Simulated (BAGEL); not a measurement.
**C2H8BN (SMILES BN(C)C): PBE0/cc-pVDZ (density fitting with cc-pvqz-jkfit)**

Aim: the energy change on altering one bond length of C2H8BN at PBE0/cc-pVDZ (density fitting with cc-pvqz-jkfit), from 2 runs. 

The results are computed with BAGEL 1.2.2.

## (1) The molecule

The species is C2H8BN (12 atoms), meant as a singlet with charge 0. As SMILES, `BN(C)C`. The shape is that of a PBE0-D4/def2-TZVP optimisation.

Bond lengths: B1–N2 1.385 Å, N2–C3 1.445 Å, N2–C4 1.445 Å, B1–H5 1.198 Å, B1–H6 1.198 Å, C3–H7 1.096 Å, C3–H8 1.088 Å, C3–H9 1.096 Å, C4–H10 1.096 Å, C4–H11 1.088 Å, C4–H12 1.096 Å. Some angles: B1–N2–C3 123.4°, B1–N2–C4 123.4°, C3–N2–C4 113.1°, N2–B1–H5 118.9°, N2–B1–H6 118.9°, N2–C3–H7 110.9°, N2–C3–H8 109.9°, N2–C3–H9 110.9°, N2–C4–H10 110.9°, N2–C4–H11 109.9°.

## (2) The energy at PBE0/cc-pVDZ (density fitting with cc-pvqz-jkfit)

File input.json:

```json
{ "bagel" : [

{
  "title" : "molecule",
  "basis" : "cc-pvdz.json",
  "df_basis" : "cc-pvqz-jkfit",
  "angstrom" : true,
  "geometry" : [
    { "atom" : "B", "xyz" : [      -0.114400,       1.570600,       0.019700 ] },
    { "atom" : "N", "xyz" : [      -0.008500,       0.190000,       0.004900 ] },
    { "atom" : "C", "xyz" : [      -0.578000,      -0.663300,       1.022900 ] },
    { "atom" : "C", "xyz" : [       0.682700,      -0.544600,      -1.030100 ] },
    { "atom" : "H", "xyz" : [       0.389000,       2.200100,      -0.866100 ] },
    { "atom" : "H", "xyz" : [      -0.706400,       2.097000,       0.918000 ] },
    { "atom" : "H", "xyz" : [      -1.301000,      -1.362400,       0.586800 ] },
    { "atom" : "H", "xyz" : [      -1.083500,      -0.057600,       1.772800 ] },
    { "atom" : "H", "xyz" : [       0.201000,      -1.257500,       1.514800 ] },
    { "atom" : "H", "xyz" : [       0.002400,      -1.239300,      -1.536500 ] },
    { "atom" : "H", "xyz" : [       1.089600,       0.147000,      -1.765500 ] },
    { "atom" : "H", "xyz" : [       1.504000,      -1.135200,      -0.607700 ] }
  ]
},

{ "title" : "ks", "xc_func" : "pbe0" },

{ "title" : "print", "file" : "orbitals.molden", "orbitals" : true }

]}
```

The basis set cc-pVDZ is read from a file made from the Basis Set Exchange's data (not shown).

Command:

```
$ BAGEL_NUM_THREADS=1 BAGEL input.json > input.out
```

What it wrote:

```text
* using 1 threads per process

  ===============================================================
  ===============================================================

  *** Geometry ***

  { "atom" : "B", "xyz" : [     -0.216185,      2.968004,      0.037228 ] },
  { "atom" : "N", "xyz" : [     -0.016063,      0.359048,      0.009260 ] },
  { "atom" : "C", "xyz" : [     -1.092262,     -1.253455,      1.933001 ] },
  { "atom" : "C", "xyz" : [      1.290116,     -1.029145,     -1.946607 ] },
  { "atom" : "H", "xyz" : [      0.735103,      4.157586,     -1.636692 ] },
  { "atom" : "H", "xyz" : [     -1.334903,      3.962756,      1.734769 ] },
  { "atom" : "H", "xyz" : [     -2.458534,     -2.574563,      1.108891 ] },
  { "atom" : "H", "xyz" : [     -2.047518,     -0.108848,      3.350106 ] },
  { "atom" : "H", "xyz" : [      0.379835,     -2.376331,      2.862557 ] },
  { "atom" : "H", "xyz" : [      0.004535,     -2.341938,     -2.903564 ] },
  { "atom" : "H", "xyz" : [      2.059046,      0.277790,     -3.336311 ] },
  { "atom" : "H", "xyz" : [      2.842148,     -2.145217,     -1.148387 ] },

  Number of auxiliary basis functions:      832

  Since a DF basis is specified, we compute 2- and 3-index integrals:
    o Being stored without compression. Storage requirement is 0.061 GB

  Number of basis functions:       96
  Number of electrons      :       32

    * METHOD: MOLECULE                             1.23

  *** Kohn-Sham DFT ***

    * Removing 22840 points whose weight is below 1.00e-10
    * Grid points: 156032

  === Nuclear Repulsion ===
   121.9334609583

       - DIIS with orbital gradients will be used.

  === KS iteration (pbe0 / cc-pvdz.json) ===
      0       -126.62735811          0.11787059           0.82
      1       -126.60956616          0.12553346           0.75
      2       -134.59161906          0.11813066           0.74
      3       -159.63340284          0.03673689           0.74
      4       -160.39755297          0.00948254           0.70
      5       -160.41097244          0.00810564           0.72
      6       -160.41074327          0.00815389           0.75
      7       -160.43836710          0.00433177           0.70
      8       -160.44885532          0.00094798           0.70
      9       -160.44945385          0.00014615           0.71
     10       -160.44946671          0.00001901           0.70
     11       -160.44946693          0.00000427           0.77
     12       -160.44946694          0.00000180           0.72
     13       -160.44946694          0.00000031           0.70
     14       -160.44946694          0.00000012           0.77
     15       -160.44946694          0.00000010           0.74
     16       -160.44946694          0.00000002           0.72
     17       -160.44946694          0.00000000           0.72
    * SCF iteration converged.

    * Permanent dipole moment:
           (   -0.063780,     0.832215,     0.008958) a.u.

    * METHOD: KS                                  14.95

    * METHOD: PRINT                                0.02

  ===============================================================
```

Run time: 17 s. Hardware: 1 thread of Intel Xeon Platinum 8259CL at 2.50GHz (Skylake/Cascade Lake), shared host; peak memory 0.67 GiB.

## (3) The distorted shape at the same level

File input.json:

```json
{ "bagel": [

{
  "title": "molecule",
  "basis": "cc-pvdz.json",
  "df_basis": "cc-pvqz-jkfit",
  "angstrom": true,
  "geometry": [
    { "atom": "B", "xyz": [    0.037249,    1.388891,   -0.205268 ] },
    { "atom": "N", "xyz": [    0.143149,    0.008291,   -0.220068 ] },
    { "atom": "C", "xyz": [   -0.426351,   -0.845009,    0.797932 ] },
    { "atom": "C", "xyz": [    0.834349,   -0.726309,   -1.255068 ] },
    { "atom": "H", "xyz": [    0.540649,    2.018391,   -1.091068 ] },
    { "atom": "H", "xyz": [   -0.554751,    1.915291,    0.693032 ] },
    { "atom": "H", "xyz": [   -1.149351,   -1.544109,    0.361832 ] },
    { "atom": "H", "xyz": [   -1.083500,   -0.057600,    1.772800 ] },
    { "atom": "H", "xyz": [    0.352649,   -1.439209,    1.289832 ] },
    { "atom": "H", "xyz": [    0.154049,   -1.421009,   -1.761468 ] },
    { "atom": "H", "xyz": [    1.241249,   -0.034709,   -1.990468 ] },
    { "atom": "H", "xyz": [    1.655649,   -1.316909,   -0.832668 ] }
  ]
},
{ "title": "ks", "xc_func": "pbe0" },
{ "title": "print", "file": "orbitals.molden", "orbitals": true }

]}
```

The basis set cc-pVDZ is read from a file made from the Basis Set Exchange's data (not shown).

Command:

```
$ BAGEL_NUM_THREADS=1 BAGEL input.json > input.out
```

What it wrote:

```text
* using 1 threads per process

  ===============================================================
  ===============================================================

  *** Geometry ***

  { "atom" : "B", "xyz" : [      0.070390,      2.624624,     -0.387900 ] },
  { "atom" : "N", "xyz" : [      0.270512,      0.015668,     -0.415868 ] },
  { "atom" : "C", "xyz" : [     -0.805687,     -1.596836,      1.507873 ] },
  { "atom" : "C", "xyz" : [      1.576691,     -1.372525,     -2.371735 ] },
  { "atom" : "H", "xyz" : [      1.021679,      3.814206,     -2.061820 ] },
  { "atom" : "H", "xyz" : [     -1.048327,      3.619375,      1.309641 ] },
  { "atom" : "H", "xyz" : [     -2.171959,     -2.917943,      0.683763 ] },
  { "atom" : "H", "xyz" : [     -2.047518,     -0.108848,      3.350106 ] },
  { "atom" : "H", "xyz" : [      0.666410,     -2.719711,      2.437429 ] },
  { "atom" : "H", "xyz" : [      0.291110,     -2.685318,     -3.328692 ] },
  { "atom" : "H", "xyz" : [      2.345621,     -0.065591,     -3.761439 ] },
  { "atom" : "H", "xyz" : [      3.128723,     -2.488597,     -1.573514 ] },

  Number of auxiliary basis functions:      832

  Since a DF basis is specified, we compute 2- and 3-index integrals:
    o Being stored without compression. Storage requirement is 0.061 GB

  Number of basis functions:       96
  Number of electrons      :       32

    * METHOD: MOLECULE                             1.17

  *** Kohn-Sham DFT ***

    * Removing 22432 points whose weight is below 1.00e-10
    * Grid points: 156440

  === Nuclear Repulsion ===
   120.8345242173

       - DIIS with orbital gradients will be used.

  === KS iteration (pbe0 / cc-pvdz.json) ===
      0       -126.11561957          0.11717565           0.71
      1       -121.30281927          0.13181698           0.71
      2       -130.14431536          0.14727981           0.67
      3       -153.00070008          0.06987456           0.67
      4       -152.91183471          0.08726663           0.69
      5       -160.35250732          0.00988476           0.67
      6       -160.38650595          0.00627983           0.69
      7       -160.40775733          0.00279237           0.67
      8       -160.41204665          0.00094256           0.68
      9       -160.41250491          0.00012627           0.69
     10       -160.41251583          0.00002502           0.68
     11       -160.41251610          0.00001185           0.67
     12       -160.41251621          0.00000229           0.68
     13       -160.41251621          0.00000116           0.67
     14       -160.41251621          0.00000039           0.67
     15       -160.41251621          0.00000018           0.68
     16       -160.41251621          0.00000004           0.69
     17       -160.41251621          0.00000001           0.67
    * SCF iteration converged.

    * Permanent dipole moment:
           (   -0.113020,     0.843965,     0.087283) a.u.

    * METHOD: KS                                  13.94

    * METHOD: PRINT                                0.02

  ===============================================================
```

Run time: 16 s. Hardware: 1 thread of Intel Xeon Platinum 8259CL at 2.50GHz (Skylake/Cascade Lake), shared host; peak memory 0.68 GiB.

## (4) Summary of results

Level: PBE0/cc-pVDZ (density fitting with cc-pvqz-jkfit).

| quantity | value |
| --- | --- |
| first shape: total energy | -160.44947 Eh |
| first shape: dipole moment | 2.12 D |
| first shape: HOMO energy | -7.33 eV |
| first shape: LUMO energy | 0.50 eV |
| first shape: HOMO–LUMO gap | 7.84 eV |
| distorted shape: total energy | -160.41252 Eh |
| distorted shape: dipole moment | 2.18 D |
| distorted shape: HOMO energy | -7.39 eV |
| distorted shape: LUMO energy | 0.48 eV |
| distorted shape: HOMO–LUMO gap | 7.87 eV |
| energy change with the C3–H8 bond stretched from 1.088 to 1.415 Å | 1.005 eV |

What this shows: With the C3–H8 bond stretched from 1.088 to 1.415 Å the energy rises by 1.01 eV (97 kJ/mol). The first shape isn't relaxed at this level, so the change isn't measured from a minimum.
